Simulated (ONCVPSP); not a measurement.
**An ONCV potential for cobalt, from input to tests**

Do these settings give a usable potential? It is generated, then checked for transferability, scattering, ghosts and hardness.

The numbers are computed with ONCVPSP 4.0.1 (PBE, scalar-relativistic, spin-unpolarised reference atom).

### 1 Starting point

Typed settings, in words:

```
element                 : cobalt (Co, Z = 27)
type                    : optimised norm-conserving Vanderbilt (ONCV)
frozen core             : [Ar]
valence charge          : 9
reference configuration : 3d7 4s1.5 4p0.5
partial waves           : 4s: rc 2.10 bohr, ncon 3, nbas 6, qcut 3.3 1/bohr, 1 projector; 4p: rc 2.50 bohr, ncon 4, nbas 8, qcut 3.4 1/bohr, 1 projector; 3d: rc 1.40 bohr, ncon 3, nbas 8, qcut 12.5 1/bohr, local
local potential         : the d channel
core correction         : not asked for
```

An earlier all-electron run gives the scale for the radii.

All-electron outer shells of the reference configuration (PBE, scalar-relativistic, ld1.x):

```
shell  level (eV)  outermost node (bohr)  outermost maximum (bohr)
   3s     -103.38                   0.31                      0.66
   3p      -66.62                   0.28                      0.68
   3d       -9.16                      –                      0.66
   4s       -6.09                   0.96                      2.29
   4p       -1.73                   1.05                      3.17
```

### 2 Generating the potential

File Co.dat:

```
# ATOM AND REFERENCE CONFIGURATION
# atsym  z   nc   nv     iexc    psfile
  Co 27.00    5    3        4      upf
#
#   n    l    f
    1    0    2.00
    2    0    2.00
    2    1    6.00
    3    0    2.00
    3    1    6.00
    3    2    7.00
    4    0    1.50
    4    1    0.50
#
# PSEUDOPOTENTIAL AND OPTIMIZATION
# lmax
    2
#
#   l,   rc,      ep,       ncon, nbas, qcut
    0    2.10    0.00    3    6    3.30
    1    2.50    0.00    4    8    3.40
    2    1.40    0.00    3    8   12.50
#
# LOCAL POTENTIAL
# lloc, lpopt,  rc(5),   dvloc0
    2    5    1.40    0.00
#
# VANDERBILT-KLEINMAN-BYLANDER PROJECTORs
# l, nproj, debl
    0    1    3.40
    1    1    1.00
    2    0    0.40
#
# MODEL CORE CHARGE
# icmod, fcfact, rcfact
    0    0.00    0.00
#
# LOG DERIVATIVE ANALYSIS
# epsh1, epsh2, depsh
   -2.00    5.00    0.02
#
# OUTPUT GRID
# rlmax, drl
    6.00    0.01
#
# TEST CONFIGURATIONS
# ncnf
    4
# nvcnf
#   n    l    f
    3
    3    2    7.00
    4    0    2.00
    4    1    0.00
#
    3
    3    2    7.00
    4    0    1.00
    4    1    0.00
#
    3
    3    2    7.00
    4    0    0.00
    4    1    0.00
#
    3
    3    2    8.00
    4    0    0.00
    4    1    0.00
#
```

Launch:

```console
oncvpsp.x < Co.dat > Co.out
```

What the program wrote to Co.out (without the consistency checks and plot data):

```text
ONCVPSP  (Optimized Norm-Conservinng Vanderbilt PSeudopotential)
scalar-relativistic version 4.0.1

#   n    l    f        energy (Ha)
    1    0    2.00    -2.7907735E+02
    2    0    2.00    -3.3071921E+01
    2    1    6.00    -2.8329096E+01
    3    0    2.00    -3.7991968E+00
    3    1    6.00    -2.4481052E+00
    3    2    7.00    -3.3649243E-01
    4    0    1.50    -2.2374373E-01
    4    1    0.50    -6.3706840E-02

Reference configufation results
  iterations    34
  all-electron total energy (Ha)   -1.39306748D+03

Begin loop to  construct optimized pseudo wave functions
and semi-local pseudopoentials for all angular momenta

Calculating optimized projector #   1

 for l=   0

    Fraction of norm inside rc  0.270303
    Optimizing pswf for qcut=   3.30 a_B^-1,  ecut=   5.46 Ha
    Residual kinetic energy error=  3.04D-04 Ha

    Energy error per electron        Cutoff
         Ha          eV             Ha
         0.01000     0.27211        2.87
         0.00100     0.02721        4.64
         0.00010     0.00272        9.55
         0.00001     0.00027       20.85

Calculating optimized projector #   1

 for l=   1

    Fraction of norm inside rc  0.164453
    Optimizing pswf for qcut=   3.40 a_B^-1,  ecut=   5.77 Ha
    Residual kinetic energy error=  3.41D-05 Ha

    Energy error per electron        Cutoff
         Ha          eV             Ha
         0.01000     0.27211        0.77
         0.00100     0.02721        1.96
         0.00010     0.00272        4.92
         0.00001     0.00027       10.77

Calculating optimized projector #   1

 for l=   2

    Fraction of norm inside rc  0.776090
    Optimizing pswf for qcut=  12.49 a_B^-1,  ecut=  78.03 Ha
    Residual kinetic energy error=  1.81D-07 Ha

    Energy error per electron        Cutoff
         Ha          eV             Ha
         0.01000     0.27211       46.02
         0.00100     0.02721       55.21
         0.00010     0.00272       62.44
         0.00001     0.00027       68.31

Construct Vanderbilt / Kleinmman-Bylander projectors

Pseudoatom total energy  -27.937306

Diagnostic tests using Vanderbilt-Kleinman-Bylander pseudopotentials
  1 or more projectors used as specified by nproj input data

   l    rcore       rmatch      e in        delta e   norm test  slope test

   0   2.1051193   2.1690353  -0.2237437   0.0000087   1.0000155   0.9996354

   1   2.5039068   2.5799308  -0.0637068   0.0000002   1.0000024   0.9999997

   2   1.4015675   1.4441222  -0.3364924  -0.0000041   0.9999964   1.0000054

 Testing for bound ghosts
   n   l    E NL Schr. Eq   E Basis Diag.   E Cutoff

       0                       -9.814769     16.97  WARNING - GHOST(-)
   1   0       -0.223735       -0.215519     16.97

       1                       -3.343728     35.10  WARNING - GHOST(-)
   2   1       -0.063707       -0.047231     35.10

 Testing for highly-localized positive-energy ghosts
       l    <radius>/rc     E Basis Diag.   E Cutoff

Test configuration 0

   n   l     f        eae           eps        diff
   1   0  2.0000 -279.07734737
   2   0  2.0000  -33.07192108
   2   1  6.0000  -28.32909603
   3   0  2.0000   -3.79919680
   3   1  6.0000   -2.44810517
   3   2  7.0000   -0.33649243   -0.33649650   -4.07D-06
   4   0  1.5000   -0.22374373   -0.22373501    8.72D-06
   4   1  0.5000   -0.06370684   -0.06370661    2.32D-07

    Total energies and differences
      AE_ref= -1.39306748D+03  AE_tst= -1.39306748D+03  dif=  0.00D+00
      PS_ref= -2.79373056D+01  PS_tst= -2.79373056D+01  dif=  5.33D-14
      PSP excitation error= -5.33D-14

Test configuration 1

   n   l     f        eae           eps        diff
   1   0  2.0000 -279.04129361
   2   0  2.0000  -33.03777093
   2   1  6.0000  -28.29482653
   3   0  2.0000   -3.76330270
   3   1  6.0000   -2.41210144
   3   2  7.0000   -0.30149814   -0.30193579   -4.38D-04
   4   0  2.0000   -0.20102196   -0.20110306   -8.11D-05

    Total energies and differences
      AE_ref= -1.39306748D+03  AE_tst= -1.39314596D+03  dif= -7.85D-02
      PS_ref= -2.79373056D+01  PS_tst= -2.80158136D+01  dif= -7.85D-02
      PSP excitation error=  2.95D-05

Test configuration 2

   n   l     f        eae           eps        diff
   1   0  2.0000 -279.36759378
   2   0  2.0000  -33.35691557
   2   1  6.0000  -28.61456758
   3   0  2.0000   -4.08745788
   3   1  6.0000   -2.73676600
   3   2  7.0000   -0.62324404   -0.62103386    2.21D-03
   4   0  1.0000   -0.46903058   -0.46842258    6.08D-04

    Total energies and differences
      AE_ref= -1.39306748D+03  AE_tst= -1.39281409D+03  dif=  2.53D-01
      PS_ref= -2.79373056D+01  PS_tst= -2.76840394D+01  dif=  2.53D-01
      PSP excitation error=  1.23D-04

Test configuration 3

   n   l     f        eae           eps        diff
   1   0  2.0000 -279.74961545
   2   0  2.0000  -33.72818336
   2   1  6.0000  -28.98672406
   3   0  2.0000   -4.46431717
   3   1  6.0000   -3.11384592
   3   2  7.0000   -0.99457889   -0.98724921    7.33D-03

    Total energies and differences
      AE_ref= -1.39306748D+03  AE_tst= -1.39219723D+03  dif=  8.70D-01
      PS_ref= -2.79373056D+01  PS_tst= -2.70693110D+01  dif=  8.68D-01
      PSP excitation error=  2.25D-03

Test configuration 4

   n   l     f        eae           eps        diff
   1   0  2.0000 -279.16339269
   2   0  2.0000  -33.12866198
   2   1  6.0000  -28.38863049
   3   0  2.0000   -3.88133864
   3   1  6.0000   -2.53639014
   3   2  8.0000   -0.44989369   -0.44212070    7.77D-03

    Total energies and differences
      AE_ref= -1.39306748D+03  AE_tst= -1.39290814D+03  dif=  1.59D-01
      PS_ref= -2.79373056D+01  PS_tst= -2.77716760D+01  dif=  1.66D-01
      PSP excitation error= -6.29D-03
```

Run time: 4.1 s. Hardware: 1 thread, shared host.

Partial waves on a coarse radial grid (AE all-electron, PS pseudo):

```csv
r (bohr),4s AE,4s PS,4p AE,4p PS
0.125,0.1304,0.0079,0.1038,0.0018
0.250,0.0965,0.0187,0.0282,0.0071
0.375,-0.1223,0.0348,-0.0936,0.0160
0.500,-0.2582,0.0580,-0.1647,0.0283
0.625,-0.2720,0.0892,-0.1760,0.0443
0.750,-0.2002,0.1283,-0.1451,0.0641
0.875,-0.0852,0.1748,-0.0907,0.0878
1.000,0.0433,0.2275,-0.0258,0.1150
1.125,0.1679,0.2849,0.0414,0.1453
1.250,0.2800,0.3450,0.1064,0.1780
1.375,0.3758,0.4056,0.1668,0.2122
1.500,0.4547,0.4641,0.2216,0.2475
1.625,0.5173,0.5176,0.2705,0.2832
1.750,0.5652,0.5633,0.3135,0.3184
1.875,0.6000,0.5989,0.3509,0.3521
2.000,0.6236,0.6234,0.3831,0.3831
2.125,0.6376,0.6376,0.4105,0.4103
2.250,0.6435,0.6435,0.4335,0.4335
2.375,0.6426,0.6426,0.4525,0.4525
2.500,0.6362,0.6362,0.4677,0.4677
2.625,0.6252,0.6252,0.4796,0.4796
2.750,0.6105,0.6105,0.4885,0.4885
2.875,0.5929,0.5929,0.4947,0.4947
3.000,0.5732,0.5732,0.4984,0.4984
3.125,0.5518,0.5518,0.5000,0.5000
3.250,0.5293,0.5293,0.4996,0.4996
```

### 3 Transferability, from the output's test configurations

Excitation and ionisation energies from 3d7 4s1.5 4p0.5, with the error of the potential.

```csv
valence configuration,charge,ΔE all-electron (eV),error AE − PS (meV)
3d7 4s2 4p0,0,-2.136,+0.8
3d7 4s1 4p0,+1,6.895,+3.3
3d7 4s0 4p0,+2,23.681,+61
3d8 4s0 4p0,+1,4.336,-171
```

### 4 Does it scatter like the atom?

Taken from the files of the generation run. The phase is arctan(r·R′/R) of the radial function R, unwrapped, with energies in Ha. A pole is an energy at which the radial function vanishes at the test radius. The pseudo phase is shifted by a multiple of π to meet the all-electron one at the reference energy. Levels narrower than the energy grid can be missing from the poles. The last column is the largest difference on the grid between −0.5 and +0.5 Ha.

```tsv
channel	radius (bohr)	reference (Ha)	poles AE	poles PS	window around the reference with phases within 0.05 rad (Ha)	largest difference near zero (rad)
s	2.13	-0.22	1.62	1.16, 3.25	below 1.0	0.014
p	2.53	-0.06	1.23	1.15, 4.47	below 1.6	0.005
d	1.42	-0.34	0.38	0.44	-0.9 to 1.0	0.018
```

Phases (rad) along the scan:

```
E (Ha)    d AE    d PS    s AE    s PS
 -1.98   0.953   0.984   1.192   1.181
 -1.62   0.793   0.835   1.112   1.100
 -1.26   0.484   0.538   0.975   0.961
 -0.90  -0.143  -0.098   0.698   0.683
 -0.54  -0.875  -0.870   0.078   0.069
 -0.18  -1.281  -1.280  -0.722  -0.722
  0.18  -1.492  -1.480  -1.141  -1.149
  0.54  -1.625  -1.599  -1.334  -1.355
  0.90  -1.728  -1.685  -1.443  -1.485
  1.26  -1.824  -1.756  -1.515  -1.608
  1.62  -1.928  -1.824  -1.571  -1.875
  1.98  -2.058  -1.894  -1.621  -4.083
  2.34  -2.241  -1.975  -1.670  -4.532
  2.70  -2.523  -2.075  -1.727  -4.633
  3.06  -2.949  -2.208  -1.804  -4.689
  3.42  -3.449  -2.396  -1.931  -4.731
  3.78  -3.841  -2.668  -2.201  -4.769
  4.14  -4.091  -3.035  -2.955  -4.808
  4.50  -4.248  -3.435  -3.917  -4.854
  4.86  -4.354  -3.767  -4.286  -4.917
```

### 5 Plane-wave cutoff and ghosts

From the same output: the cutoffs (Ha) at which the residual kinetic energy of the hardest occupied pseudo-wave falls to 1 and 0.1 mHa per electron are 55 Ha and 62 Ha.

The program's own ghost test: GHOST(-) flagged for s at -267.1 eV, p at -91.0 eV; no localised positive-energy state flagged.

Cutoff (Ha) at which the first wave of each channel reaches a given error (Ha per electron):

```csv
error,s,p,d
1.0e-02,2.9,0.8,46.0
3.2e-03,3.8,1.1,50.6
1.0e-03,4.6,2.0,55.2
3.2e-04,5.6,3.8,59.0
1.0e-04,9.6,4.9,62.4
3.2e-05,17.7,5.9,65.6
1.0e-05,20.8,10.8,68.3
```

### 6 Summary of results

| quantity | value |
| --- | --- |
| cutoffs for 1 and 0.1 mHa per electron, occupied waves | 55 Ha and 62 Ha |
| bound ghosts | s at -267.07 eV, p at -90.99 eV |
| GHOST(+) flags | none at low energy |
| largest test error (AE − PS) | -171 meV, for 3d8 4s0 4p0 |
| largest phase difference near zero energy, channels read | 0.018 rad |

What this shows: A bound ghost (s, p) makes it unfit for use: electrons can fall into a state that the atom doesn't have. The worst unpolarised test, 3d8 4s0 4p0, is off by 171 meV on 4.3 eV; by total energies transferability rates as poor. The potential is hard: the looser tolerance needs 55 Ha. At the looser tolerance the 3d wave is the slowest; 4s needs 5 Ha. Near zero energy the phases of the channels with partial waves agree within 0.018 rad. These are tests on the free atom; a crystal test is still owed.
